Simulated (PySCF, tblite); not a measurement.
# C5H11BrO2Si: geometry, infrared bands and NMR shifts

What infrared bands and NMR shifts should C5H11BrO2Si (`CC[Si@@H](Br)COC(C)=O`) show?

Programs: tblite 0.8.0 and PySCF 2.14.0, with density-fitted response routines of our own. Each step states its level of theory. These are calculated values for one molecule in the gas phase, unless marked as measured. Atoms count from 0, in the outputs and in this text.

**1. The molecule as given**

20 atoms, charge 0, multiplicity 1; geometry from: force field or distance geometry start.

Bonds of the start (Å): C0–C1 1.48, C1–Si2 1.91, Si2–Br3 2.26, Si2–C4 1.83, C4–O5 1.38, O5–C6 1.38, C6–C7 1.49, C6–O8 1.26, C0–H9 1.09, C0–H10 1.12, C0–H11 1.12, C1–H12 1.10, C1–H13 1.11, Si2–H14 1.46, C4–H15 1.11, C4–H16 1.13, C7–H17 1.11, C7–H18 1.09, C7–H19 1.13.

**2. Relaxing the molecule with GFN2-xTB**

What the job is given:

```
{"job": {"kind": "relax", "xc": "GFN2-xTB", "basis": "xTB"}, "charge": 0, "multiplicity": 1}
C     -3.399900     0.568700    -0.131500
C     -2.458500    -0.484700    -0.583000
Si    -0.778300    -0.335700     0.305300
Br    -0.399400    -2.260500     1.422100
C      0.447500    -0.255400    -1.051000
O      1.672500     0.316000    -0.766500
C      2.589800    -0.095000     0.177300
C      3.854900     0.686200     0.318000
O      2.325800    -1.109800     0.884200
H     -3.060100     0.983100     0.822600
H     -3.521300     1.355900    -0.921400
H     -4.432000     0.152000     0.009000
H     -2.324100    -0.386000    -1.667700
H     -2.829900    -1.516600    -0.382600
H     -0.791000     0.793700     1.225300
H      0.491800    -1.267200    -1.496400
H     -0.004500     0.387800    -1.859600
H      3.855900     1.539100    -0.393000
H      4.096300     0.938000     1.348800
H      4.659200     0.001100    -0.082400
```

On the command line:

```bash
$ OMP_NUM_THREADS=1 python probes_run.py task.json out
```

One launch serves the whole session: the jobs run in the order shown.

The log of the run:

```text
step      E/eV     max force
  0    -823.84575    4.660
  1    -824.16773    5.222
  2    -824.33586    1.084
  3    -824.38733    0.619
  4    -824.46936    0.666
  5    -824.50307    0.629
  6    -824.55097    0.422
  7    -824.57093    0.291
  8    -824.59022    0.254
  9    -824.60607    0.264
 10    -824.62134    0.229
 11    -824.63246    0.200
 12    -824.64130    0.211
 13    -824.64925    0.231
 14    -824.65723    0.230
 15    -824.66451    0.226
 16    -824.67113    0.204
 17    -824.67767    0.232
 18    -824.68383    0.175
 19    -824.68912    0.160
 20    -824.69432    0.189
 21    -824.70011    0.258
 22    -824.70641    0.275
 23    -824.71282    0.222
 24    -824.71905    0.233
 25    -824.72574    0.260
 26    -824.73431    0.317
 27    -824.74480    0.334
 28    -824.75669    0.307
 29    -824.77155    0.345
 30    -824.79091    0.326
 31    -824.81175    0.361
 32    -824.83246    0.450
 33    -824.85122    0.416
 34    -824.84325    0.783
 35    -824.87614    0.455
 36    -824.88783    0.246
 37    -824.90944    0.371
 38    -824.92135    0.365
 39    -824.93415    0.288
 40    -824.94336    0.248
 41    -824.94925    0.178
 42    -824.95540    0.176
 43    -824.95991    0.169
 44    -824.96294    0.129
 45    -824.96562    0.090
 46    -824.96730    0.096
 47    -824.96876    0.091
 48    -824.97032    0.095
 49    -824.97200    0.108
 50    -824.97353    0.098
 51    -824.97488    0.093
 52    -824.97634    0.115
 53    -824.97800    0.131
 54    -824.97956    0.097
 55    -824.98028    0.073
 56    -824.98072    0.066
 57    -824.98111    0.055
 58    -824.98153    0.054
 59    -824.98196    0.047
 60    -824.98239    0.055
 61    -824.98282    0.058
 62    -824.98326    0.065
 63    -824.98371    0.057
 64    -824.98414    0.048
 65    -824.98453    0.045
 66    -824.98490    0.045
 67    -824.98527    0.048
 68    -824.98566    0.060
 69    -824.98609    0.053
 70    -824.98653    0.062
 71    -824.98693    0.061
 72    -824.98726    0.049
 73    -824.98756    0.040
 74    -824.98787    0.056
 75    -824.98822    0.057
 76    -824.98859    0.049
 77    -824.98897    0.056
 78    -824.98941    0.063
 79    -824.98993    0.060
 80    -824.99053    0.054
 81    -824.99110    0.053
 82    -824.99158    0.051
 83    -824.99207    0.063
 84    -824.99270    0.080
 85    -824.99348    0.078
 86    -824.99430    0.065
 87    -824.99507    0.084
 88    -824.99583    0.078
 89    -824.99672    0.072
 90    -824.99777    0.069
 91    -824.99882    0.086
 92    -824.99985    0.122
 93    -825.00095    0.136
 94    -825.00175    0.087
 95    -825.00300    0.135
 96    -825.00395    0.114
 97    -825.00520    0.060
 98    -825.00570    0.073
 99    -825.00702    0.076
100    -825.00809    0.114
101    -825.00927    0.091
102    -825.01082    0.089
103    -825.01311    0.113
104    -825.01564    0.093
105    -825.01719    0.101
106    -825.01873    0.095
107    -825.02043    0.120
108    -825.02296    0.113
109    -825.02516    0.101
110    -825.02713    0.108
111    -825.02879    0.098
112    -825.03165    0.091
113    -825.03469    0.274
114    -825.04032    0.171
115    -825.04388    0.132
116    -825.04695    0.149
117    -825.04931    0.110
118    -825.04996    0.219
119    -825.05259    0.115
120    -825.05384    0.068
121    -825.05548    0.068
122    -825.05819    0.121
123    -825.05982    0.126
124    -825.06253    0.111
125    -825.06494    0.095
126    -825.06728    0.096
127    -825.06960    0.104
128    -825.07116    0.074
129    -825.07183    0.075
130    -825.07239    0.052
131    -825.07264    0.040
132    -825.07317    0.039
133    -825.07366    0.054
134    -825.07418    0.037
135    -825.07461    0.041
136    -825.07495    0.049
137    -825.07536    0.057
138    -825.07590    0.057
139    -825.07636    0.044
140    -825.07663    0.035
141    -825.07681    0.031
142    -825.07700    0.036
143    -825.07722    0.027
144    -825.07737    0.029
145    -825.07749    0.025
146    -825.07758    0.019
147    -825.07765    0.018
148    -825.07771    0.015
149    -825.07774    0.011
150    -825.07776    0.010
```

Along the way: (not every step is listed)

```
step  energy from step 0 (eV)  largest force (eV/Å)
   0                   0.0000                4.6603
   1                  -0.3220                5.2218
   2                  -0.4901                1.0839
   3                  -0.5416                0.6189
   4                  -0.6236                0.6659
   5                  -0.6573                0.6287
   6                  -0.7052                0.4216
   7                  -0.7252                0.2910
   8                  -0.7445                0.2536
  21                  -0.8544                0.2581
  34                  -0.9975                0.7829
  47                  -1.1230                0.0911
  60                  -1.1366                0.0555
  73                  -1.1418                0.0402
  86                  -1.1486                0.0649
  99                  -1.1613                0.0764
 112                  -1.1859                0.0908
 125                  -1.2192                0.0954
 138                  -1.2302                0.0567
 145                  -1.2317                0.0252
 146                  -1.2318                0.0186
 147                  -1.2319                0.0177
 148                  -1.2320                0.0154
 149                  -1.2320                0.0110
 150                  -1.2320                0.0100
```

Distances of close pairs at the start and the end, largest changes first:

```
  bond  before (Å)  after (Å)  change (Å)
Si2–C4       1.830      1.926      +0.096
 O5–C6       1.379      1.315      -0.064
 C6–O8       1.265      1.214      -0.051
 C4–O5       1.381      1.428      +0.046
C7–H19       1.130      1.090      -0.040
 C0–C1       1.483      1.523      +0.040
C4–H16       1.128      1.093      -0.035
C0–H10       1.122      1.088      -0.033
```

The next job starts from the end point, and lists it.

**3. Infrared spectrum with GFN2-xTB**

What the job is given:

```
{"job": {"kind": "ir", "xc": "GFN2-xTB", "basis": "xTB"}, "charge": 0, "multiplicity": 1}
C     -3.118453     0.385358    -0.556717
C     -2.329638    -0.858357    -0.167228
Si    -0.591238    -0.456104     0.512098
Br     0.302234    -2.487071     0.754453
C      0.244416     0.432647    -0.978572
O      1.671914     0.434309    -0.958509
C      2.235451     0.332709     0.224845
C      3.729927     0.305231     0.169088
O      1.584888     0.249153     1.245851
H     -3.206133     1.066346     0.287385
H     -2.628149     0.915155    -1.371185
H     -4.122859     0.122284    -0.883300
H     -2.273167    -1.527149    -1.029320
H     -2.886071    -1.402951     0.597533
H     -0.772666     0.222635     1.783067
H     -0.026901    -0.027557    -1.929601
H     -0.087589     1.473826    -1.001589
H      4.084684     0.803182    -0.727986
H      4.141129     0.765089     1.062686
H      4.043073    -0.738055     0.144574
```

The log of the run:

```text
mode    cm-1     km/mol
  1      30.0      8.33
  2      60.0      0.37
  3      65.3      1.37
  4      79.4      1.46
  5     110.4      4.12
  6     118.2     15.43
  7     153.0     23.04
  8     172.9     20.95
  9     207.4     10.30
 10     240.9      1.25
 11     267.8      5.40
 12     331.3     23.38
 13     414.1     17.57
 14     450.2     12.11
 15     542.2    126.39
 16     586.0     45.65
 17     659.0     46.37
 18     687.1     48.67
 19     697.1    121.74
 20     730.7     88.01
 21     755.9     73.83
 22     825.9     88.09
 23     929.8     17.52
 24     987.3     13.96
 25    1000.9     18.82
 26    1014.9     27.66
 27    1024.2     14.83
 28    1062.5      8.55
 29    1080.8     13.29
 30    1196.2     17.45
 31    1228.1    115.53
 32    1245.8      1.85
 33    1296.3    134.68
 34    1303.4     25.19
 35    1366.6     66.39
 36    1422.7      0.93
 37    1430.1     14.38
 38    1437.3      7.76
 39    1450.6      5.93
 40    1491.6      1.00
 41    1513.1      1.69
 42    1518.4      3.92
 43    1710.8    390.28
 44    2350.0    223.85
 45    2941.8     29.72
 46    2959.2     32.06
 47    2981.1     12.01
 48    2983.9     41.81
 49    3015.9      1.85
 50    3017.7     44.56
 51    3021.7     53.61
 52    3031.8     21.74
 53    3055.1      0.38
 54    3067.7      4.16
```

Which atoms move in the most intense modes:

```
cm⁻¹  km/mol                                  atoms
 542   126.4                               H14 75 %
 697   121.7            C1 34 %, Si2 29 %, H12 12 %
 731    88.0  H13 21 %, Si2 15 %, C1 14 %, H12 13 %
 826    88.1                               H14 84 %
1228   115.5   C6 34 %, H16 26 %, C4 13 %, H15 13 %
1296   134.7   C6 28 %, O5 20 %, H15 18 %, H16 17 %
1711   390.3                       C6 64 %, O8 34 %
2350   223.8                               H14 97 %
```

**4. Shielding tensors: PBE0/pcSseg-1**

Settings changed since step 3:

```diff
@@ -1,2 +1,2 @@
-{"job": {"kind": "ir", "xc": "GFN2-xTB", "basis": "xTB"}, "charge": 0, "multiplicity": 1}
+{"job": {"kind": "nmr", "xc": "PBE0", "basis": "pcSseg-1"}, "charge": 0, "multiplicity": 1}
 C     -3.118453     0.385358    -0.556717
```

Method: GIAO PBE0/pcSseg-1 NMR shielding, non-relativistic, gas phase.

The log of the run:

```text
coarse grid: 77200 points
cycle   1  E = -3210.0139933539  dE = -3.632e-02  |g| = 1.119e+00  |ddm| = 4.067e+00
cycle   2  E = -3209.7497661420  dE =  2.642e-01  |g| = 1.536e+00  |ddm| = 1.580e+00
cycle   3  E = -3210.1496625476  dE = -3.999e-01  |g| = 4.109e-01  |ddm| = 1.209e+00
cycle   4  E = -3210.1760063729  dE = -2.634e-02  |g| = 1.526e-01  |ddm| = 3.375e-01
cycle   5  E = -3210.1800272442  dE = -4.021e-03  |g| = 3.480e-02  |ddm| = 1.049e-01
cycle   6  E = -3210.1802096951  dE = -1.825e-04  |g| = 8.985e-03  |ddm| = 2.431e-02
cycle   7  E = -3210.1802281366  dE = -1.844e-05  |g| = 1.742e-03  |ddm| = 8.381e-03
cycle   8  E = -3210.1802287104  dE = -5.738e-07  |g| = 5.321e-04  |ddm| = 1.864e-03
final grid: 162552 points
cycle   9  E = -3210.1802216245  dE = -4.205e-08  |g| = 6.961e-04  |ddm| = 2.779e-03
cycle  10  E = -3210.1802214550  dE =  1.695e-07  |g| = 1.159e-03  |ddm| = 1.449e-03
cycle  11  E = -3210.1802217302  dE = -2.752e-07  |g| = 2.066e-04  |ddm| = 8.943e-04
cycle  12  E = -3210.1802217385  dE = -8.310e-09  |g| = 1.439e-05  |ddm| = 1.505e-04
cycle  13  E = -3210.1802217386  dE = -3.911e-11  |g| = 5.460e-06  |ddm| = 1.873e-05
converged SCF energy = -3210.1802217386

GIAO shielding tensors (ppm)
atom      isotropic    diamagn.    paramagn.     s11        s22        s33       span
  0 C      177.135     247.686     -70.551    170.475    173.340    187.590     17.115
  1 C      166.117     255.433     -89.316    158.130    160.321    179.901     21.771
  2 Si     352.825     878.441    -525.616    328.567    347.967    381.940     53.373
  3 Br    2661.012    3127.530    -466.517   2440.455   2679.835   2862.747    422.291
  4 C      127.571     256.887    -129.316     98.524    111.382    172.808     74.285
  5 O      131.085     401.076    -269.991    -42.287    209.340    226.202    268.488
  6 C        4.724     255.298    -250.574    -86.085     22.898     77.359    163.444
  7 C      164.510     248.351     -83.841    146.387    153.358    193.784     47.397
  8 O      -93.075     408.419    -501.494   -358.649   -194.364    273.788    632.437
  9 H       30.841      29.994       0.847     26.453     29.086     36.985     10.532
 10 H       31.264      31.207       0.057     25.747     31.476     36.569     10.822
 11 H       30.368      27.222       3.146     25.039     27.531     38.534     13.495
 12 H       30.959      32.873      -1.914     26.272     31.831     34.774      8.502
 13 H       30.819      31.042      -0.223     25.264     31.374     35.821     10.557
 14 H       25.911      30.198      -4.288     21.920     24.867     30.946      9.026
 15 H       27.971      33.415      -5.444     24.038     27.950     31.923      7.885
 16 H       28.026      33.549      -5.523     21.804     28.754     33.519     11.715
 17 H       29.679      27.433       2.246     24.897     28.909     35.231     10.334
 18 H       29.575      26.514       3.060     25.194     27.976     35.555     10.361
 19 H       29.283      27.196       2.087     25.654     28.318     33.878      8.224
```

It took 2.2 min on 1 thread of Arm Neoverse N1, shared host; peak memory 1.2 GiB.

Shifts follow as δ = σ(reference) − σ, with reference shieldings (ppm) from runs at the same level and on the same kind of geometry: 1H TMS 31.72, 13C TMS 186.9, 29Si TMS 349.2, 17O H2O 336.1, 79Br HBr 2622. The references are single molecules in the gas phase, so shifts against H2O, NH3, PH3, H3PO4 or CFCl3 are not on the usual liquid scales and can be off by tens of ppm. Atoms listed in one row are averaged.

```
        atoms                                  environment  σ (ppm)  δ (ppm)  δ scaled to CDCl3
           C6                        ester carbonyl carbon      4.7    182.2              175.9
           C4                   sp3 CH2 bonded to O and Si    127.6     59.4               56.0
           C7                methyl carbon α to a carbonyl    164.5     22.4               20.0
           C1                         sp3 CH2 bonded to Si    166.1     20.8               18.4
           C0                                methyl carbon    177.1      9.8                7.6
          H14      hydrogen on a silicon bonded to 2 C, Br    25.91     5.81                  –
          H15    hydrogen on an sp3 CH2 bonded to O and Si    27.97     3.75               3.64
          H16    hydrogen on an sp3 CH2 bonded to O and Si    28.03     3.69               3.59
H17, H18, H19  hydrogen on a methyl carbon α to a carbonyl    29.51     2.20               2.18
          H13          hydrogen on an sp3 CH2 bonded to Si    30.82     0.90               0.95
 H9, H10, H11                  hydrogen on a methyl carbon    30.82     0.89               0.95
          H12          hydrogen on an sp3 CH2 bonded to Si    30.96     0.76               0.82
          Si2                 silicon bonded to 2 C, Br, H    352.8     -3.7                  –
          Br3                         bromine bonded to Si     2661      -39                  –
           O8                        ester carbonyl oxygen    -93.1    429.2                  –
           O5                          ester alkoxy oxygen    131.1    205.0                  –
```

The scaled column applies a straight-line fit of computed shieldings to shifts measured in CDCl3, with any fitted terms for Cl, Br or S neighbours (root-mean-square error 0.16 ppm for H, 1.9 ppm for C).

The run also stored atomic charges by several schemes (e):

```
atoms  Mulliken    IAO  Hirshfeld  ESP fit
   C0     -0.31  -0.41      -0.12     0.02
   C1     -0.58  -0.55      -0.17    -0.15
  Si2      0.91   0.87       0.33     0.14
  Br3     -0.41  -0.29      -0.14    -0.18
   C4     -0.25  -0.36      -0.09     0.03
   O5     -0.43  -0.31      -0.09    -0.48
   C6      0.41   0.54       0.22     0.92
   C7     -0.22  -0.47      -0.12    -0.66
   O8     -0.47  -0.46      -0.21    -0.55
```

Mayer bond orders: C0–C1 1.05, C1–Si2 0.89, Si2–Br3 0.87, Si2–C4 0.87, C4–O5 0.82, O5–C6 1.17, C6–C7 1.00, C6–O8 1.78.

The fields below are evaluated on a grid from the run's orbitals.

Frontier orbitals at PBE0/pcSseg-1, with the share of their density that lies nearest to each atom:

```
orbital  energy (eV)                     lies on
   HOMO        -7.48  Br3 40 %; C1 19 %; Si2 7 %
   LUMO        -0.16   C6 44 %; O8 21 %; O5 11 %
```

ELF in a plane through or near 7 of the atoms.

Ten even steps from ' ' (0.00) to '@' (1.00):
```
                                                        
                                                        
                      ..::----..                        
                    ..==******==..                      
                    ..++####**--..    --::              
                      --++**++::    ::@@@@==            
                  ..    ..++++--::..##@@@@##            
          ....    --==::..--..  ::++##@@@@==            
        ::++++::::**##==....****::%%++**==              
      ..++##::##%%::==....**::..==##**%%**++%%##::      
      ..--++..##%%----....%%@@==::::**==..@@@@@@##      
        ==%%%%++==++##==--**##--  ..**==::@@@@@@##      
      ..##@@@@::  ==##==--@@@@**  ++@@@@%%==####::      
        ==@@%%    ==++..--@@@@%%  ==@@@@%%....          
          ..        ..  ..@@@@**  ..%%@@**              
                          ==++..    ..::..              
                                                        
                                                        
                                                        
                                                        
```
The map spans 13.7 Å across and 10.1 Å up, centred on the molecule. Atoms in the plane (x, y in Å): C0 (3.1, -0.5), Si2 (0.6, 0.8), C6 (-2.3, 0.0), C7 (-3.8, -0.1), H10 (2.7, -1.5), H11 (4.2, -0.5), H16 (0.1, -1.7).

On the surface of density 0.002 e/bohr³ the electrostatic potential runs from -1.37 V near O8 to 1.12 V near H16.

**5. Outcome**

| quantity | value |
| --- | --- |
| strongest single infrared mode (GFN2-xTB) | 1711 cm⁻¹, 390 km/mol |
| zero-point energy (GFN2-xTB) | 96.2 kcal/mol |
| 13C shifts against TMS (PBE0/pcSseg-1) | 182.2, 59.4, 22.4, 20.8, 9.8 ppm |
| 1H shifts against TMS (PBE0/pcSseg-1, means over atoms taken as alike) | 5.81, 3.75, 3.69, 2.20, 0.90, 0.89, 0.76 ppm |
| 29Si shifts against TMS (PBE0/pcSseg-1) | -3.7 ppm |
| 79Br shifts against HBr (PBE0/pcSseg-1) | -39 ppm |
| 17O shifts against H2O (PBE0/pcSseg-1) | 429.2, 205.0 ppm |
| surface potential, least and greatest | -1.37 V and 1.12 V |

The optimisation took 150 steps and gained 1.232 eV; among the close pairs (by a distance rule), Si2–C4 changed most, from 1.830 to 1.926 Å. All 54 modes are real, so the xTB geometry is a minimum. The strongest single mode, at 1711 cm⁻¹, moves mainly C6 and O8. Unscaled tight-binding wavenumbers are off by several per cent, some by more. Its intensities can rank the bands wrongly. C6 (ester carbonyl carbon) lies farthest downfield among carbon, at 182.2 ppm; it is a carbonyl in resonance with an O or N lone pair, the region of acids, esters and amides. At PBE0/pcSseg-1: Shielding is most anisotropic at O8 (span 632 ppm, paramagnetic term -501 ppm). Spin-orbit coupling is left out, which matters for shieldings and couplings at and beside the heavy atoms.
